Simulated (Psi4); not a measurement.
# SnGeH6 (SMILES [GeH3][SnH3]): CCSD/def2-SVP (core potential)

Aim: the vertical singlet–triplet gap of SnGeH6 at CCSD/def2-SVP (core potential), from 2 runs. 

Program for the calculation: Psi4 1.11.

3 further runs of the same task are left out: 3 set aside as unsound or not needed. Runs told in other sessions of the task aren't counted.

## (1) The system as given

SnGeH6: 8 atoms, total charge 0, spin state singlet. SMILES: `[GeH3][SnH3]`. The shape is that of a PBE0-D4/def2-TZVP optimisation.

Bond lengths: Ge1–Sn2 2.595 Å, Ge1–H3 1.538 Å, Ge1–H4 1.538 Å, Ge1–H5 1.538 Å, Sn2–H6 1.707 Å, Sn2–H7 1.707 Å, Sn2–H8 1.707 Å. Some angles: Ge1–Sn2–H6 110.4°, Ge1–Sn2–H7 110.5°, Ge1–Sn2–H8 110.4°, Sn2–Ge1–H3 110.4°, Sn2–Ge1–H4 110.4°, Sn2–Ge1–H5 110.4°, H6–Sn2–H7 108.5°, H6–Sn2–H8 108.5°, H7–Sn2–H8 108.5°, H3–Ge1–H4 108.5°.

## (2) The energy at CCSD/def2-SVP (core potential)

The input, input.json:

```json
{
  "schema_name": "qcschema_input",
  "schema_version": 1,
  "molecule": {
    "schema_name": "qcschema_molecule",
    "schema_version": 2,
    "symbols": ["Ge", "Sn", "H", "H", "H", "H", "H", "H"],
    "geometry": [-1.42504247, 0.54008373, -1.96777181, 1.42012918, -0.54858749, 1.87517523, -3.45971059, 2.47043896, -1.20847986, -2.74652795, -1.84928599, -2.96120084, 0.16535104, 1.67524221, -4.11828014, -0.35451262, -1.76273653, 4.28060762, 3.64906115, -2.72914247, 1.04653033, 2.92510707, 2.09589524, 2.94816173],
    "molecular_charge": 0,
    "molecular_multiplicity": 1,
    "fix_symmetry": "c1",
    "fix_com": true,
    "fix_orientation": true
  },
  "driver": "energy",
  "model": {
    "method": "ccsd",
    "basis": "def2-SVP"
  },
  "keywords": {
    "puream": true,
    "e_convergence": 1e-09,
    "d_convergence": 1e-08,
    "scf_type": "pk",
    "num_frozen_docc": 13
  }
}
```

The run is started by

```bash
$ psi4 --qcschema input.json -n 1 --memory 2200MB
```

stdout:

```text
[...]
    !!!  WARNING: ECP capability is in beta. Please check occupations closely.  !!!
[...]
  Running in c1 symmetry.
[...]
  Nuclear repulsion =  223.743527044746543
[...]
  Multiplicity = 1
[...]
  Nalpha       = 30
  Nbeta        = 30
[...]
    Number of basis functions: 88
[...]
   @RHF iter   1: -2290.68157714904737   -4.37473e+00   2.42790e-02 ADIIS/DIIS
[...]
   @RHF iter  11: -2291.91582458530866   -3.18323e-12   2.82718e-09 DIIS
[...]
    Orbital Energies [Eh]
    ---------------------
    Doubly Occupied:
       1A   -405.199516     2A    -52.127699     3A    -46.229022
       4A    -46.228533     5A    -46.228533     6A     -7.183423
       7A     -5.863149     8A     -5.161538     9A     -5.161001
      10A     -5.161001    11A     -4.052122    12A     -4.051689
      13A     -4.051688    14A     -1.634729    15A     -1.634728
      16A     -1.633715    17A     -1.631213    18A     -1.631213
      19A     -1.320500    20A     -1.320499    21A     -1.318478
      22A     -1.314293    23A     -1.314292    24A     -0.741439
      25A     -0.650858    26A     -0.479151    27A     -0.479143
      28A     -0.441491    29A     -0.441478    30A     -0.377909
[...]
  @RHF Final Energy: -2291.91582458530866
   => Energetics <=
    Nuclear Repulsion Energy =            223.7435270447465427
    One-Electron Energy =               -3721.1906163949388429
    Two-Electron Energy =                1205.5312647648836446
    Total Energy =                      -2291.9158245853086555
[...]
 Multipole Moments:
 ------------------------------------------------------------------------------------
     Multipole            Electronic (a.u.)      Nuclear  (a.u.)        Total (a.u.)
 ------------------------------------------------------------------------------------
 L = 1.  Multiply by 2.5417464519 to convert [e a0] to [Debye]
 Dipole X            :         14.1577221          -14.1797490           -0.0220269
 Dipole Y            :         -5.1057143            5.1141660            0.0084517
 Dipole Z            :         21.6970959          -21.7275040           -0.0304081
 Magnitude           :                                                    0.0384873
[...]
      * MP2 total energy                      = -2292.277441545318652
[...]
      * CCSD total energy                     = -2292.313203605998751
[...]
```

The result, in JSON:

```text
{
 "driver": "energy",
 "model": {
  "method": "ccsd",
  "basis": "def2-SVP"
 },
 "success": true,
 "return_result": -2292.3132036059988,
 "properties": {
  "calcinfo_nbasis": 88,
  "calcinfo_nmo": 88,
  "calcinfo_nalpha": 30,
  "calcinfo_nbeta": 30,
  "calcinfo_natom": 8,
  "nuclear_repulsion_energy": 223.74352704474654,
  "return_energy": -2292.3132036059988,
  "scf_one_electron_energy": -3721.190616394939,
  "scf_two_electron_energy": 1205.5312647648836,
  "scf_dipole_moment": [-0.02202692976319298, 0.008451711095232461, -0.030408088288488955],
  "scf_total_energy": -2291.9158245853087,
  "scf_iterations": 11,
  "mp2_same_spin_correlation_energy": -0.08921727156437242,
  "mp2_opposite_spin_correlation_energy": -0.27239968846027046,
  "mp2_singles_energy": -3.647774390940947e-27,
  "mp2_doubles_energy": -0.3616169600246429,
  "mp2_correlation_energy": -0.3616169600246429,
  "mp2_total_energy": -2292.2774415453187,
  "ccsd_same_spin_correlation_energy": -0.08531488857620467,
  "ccsd_opposite_spin_correlation_energy": -0.3120641321282393,
  "ccsd_singles_energy": 0.0,
  "ccsd_doubles_energy": -0.397379020704444,
  "ccsd_correlation_energy": -0.39737902070444453,
  "ccsd_total_energy": -2292.3132036059988,
  "ccsd_iterations": 15
 }
}
```

Run time: 22 s. Hardware: 1 thread of Intel Xeon Platinum 8488C (Sapphire Rapids), shared host; peak memory 0.53 GiB.

## (3) The triplet at the same level

The input, geh6sn_ase.py:

```python
import numpy as np
from ase.calculators.psi4 import Psi4
from ase import Atoms

a = Atoms(['Ge', 'Sn', 'H', 'H', 'H', 'H', 'H', 'H'], positions=[
    [-0.754100, 0.285800, -1.041300],
    [0.751500, -0.290300, 0.992300],
    [-1.830800, 1.307300, -0.639500],
    [-1.453400, -0.978600, -1.567000],
    [0.087500, 0.886500, -2.179300],
    [-0.187600, -0.932800, 2.265200],
    [1.931000, -1.444200, 0.553800],
    [1.547900, 1.109100, 1.560100],
])
calc = Psi4(atoms=a, method='ccsd', basis='def2-SVP', memory='2200MB', num_threads=1, charge=0, multiplicity=3, label='psi4-calc', reference='uhf')
calc.psi4.set_options({'puream': True, 'e_convergence': 1e-09, 'd_convergence': 1e-08, 'scf_type': 'pk', 'num_frozen_docc': 13, 'maxiter': 100})
a.calc = calc

print(f'energy: {a.get_potential_energy():.6f} eV')
```

The run is started by

```bash
$ python geh6sn_ase.py
```

psi4-calc.dat:

```text
[...]
    !!!  WARNING: ECP capability is in beta. Please check occupations closely.  !!!
[...]
  Running in c1 symmetry.
[...]
  Nuclear repulsion =  223.743526757569867
[...]
  Multiplicity = 3
[...]
  Nalpha       = 31
  Nbeta        = 29
[...]
    Number of basis functions: 88
[...]
   @UHF iter   1: -2290.25319131224433   -3.92321e+00   2.46885e-02 DIIS/ADIIS
[...]
   @UHF iter  51: -2291.68041018047779   -2.69210e-10   8.33647e-09 DIIS
[...]
   @S^2 Observed:                2.008625018E+00
[...]
    Orbital Energies [Eh]
    ---------------------
    Alpha Occupied:
       1A   -405.215139     2A    -52.145681     3A    -46.248162
       4A    -46.244196     5A    -46.244101     6A     -7.205954
       7A     -5.876349     8A     -5.188342     9A     -5.177326
      10A     -5.177280    11A     -4.071301    12A     -4.059104
      13A     -4.059012    14A     -1.657409    15A     -1.653403
      16A     -1.653058    17A     -1.647392    18A     -1.647133
      19A     -1.339338    20A     -1.332856    21A     -1.332356
      22A     -1.323329    23A     -1.322915    24A     -0.803289
      25A     -0.686378    26A     -0.504231    27A     -0.503278
      28A     -0.462204    29A     -0.455743    30A     -0.454735
      31A     -0.130488
[...]
  @UHF Final Energy: -2291.68041018047779
   => Energetics <=
    Nuclear Repulsion Energy =            223.7435267575698674
    One-Electron Energy =               -3720.1310519706489686
    Two-Electron Energy =                1204.7071150326014504
    Total Energy =                      -2291.6804101804777929
  UHF NO Occupations:
  HONO-2 :   29  A 1.9977902
  HONO-1 :   30  A 1.0000000
  HONO-0 :   31  A 1.0000000
  LUNO+0 :   32  A 0.0022098
  LUNO+1 :   33  A 0.0011663
[...]
 Multipole Moments:
 ------------------------------------------------------------------------------------
     Multipole            Electronic (a.u.)      Nuclear  (a.u.)        Total (a.u.)
 ------------------------------------------------------------------------------------
 L = 1.  Multiply by 2.5417464519 to convert [e a0] to [Debye]
 Dipole X            :         33.3834452          -33.7272120           -0.3437669
 Dipole Y            :        -12.7846769           12.9052945            0.1206176
 Dipole Z            :         45.1473766          -45.5524116           -0.4050350
 Magnitude           :                                                    0.5447730
[...]
      * MP2 total energy                      = -2292.039378189196668
[...]
      * CCSD total energy                     = -2292.077262763030831
```

Standard output:

```text
energy: -62370.599195 eV
```

Wall time 1.8 min (1 thread of Intel Xeon Platinum 8488C (Sapphire Rapids), shared host); peak memory 0.55 GiB.

## (4) Outcome

At CCSD/def2-SVP (core potential), 13 core orbitals frozen:

| quantity | value |
| --- | --- |
| singlet: total energy | -2292.31320 Eh |
| singlet: HOMO energy (Hartree–Fock orbitals) | -10.28 eV |
| singlet: LUMO energy (Hartree–Fock orbitals) | 3.28 eV |
| singlet: HOMO–LUMO gap (Hartree–Fock orbitals) | 13.56 eV |
| singlet: correlation energy (13 core orbitals frozen) | -397.4 mEh |
| singlet: T1 diagnostic | 0.009 |
| triplet: total energy | -2292.07726 Eh |
| triplet: HOMO energy (Hartree–Fock orbitals) (highest over α and β) | -3.55 eV |
| triplet: LUMO energy (Hartree–Fock orbitals) (lowest over α and β) | -2.37 eV |
| triplet: correlation energy (13 core orbitals frozen) | -396.9 mEh |
| triplet: ⟨S²⟩ of the reference determinant | 2.009 |
| triplet: T1 diagnostic | 0.022 |
| vertical energy of the triplet above the singlet | 6.420 eV |

**Reading.** At this shape the triplet lies 6.42 eV (148 kcal/mol) above the singlet.
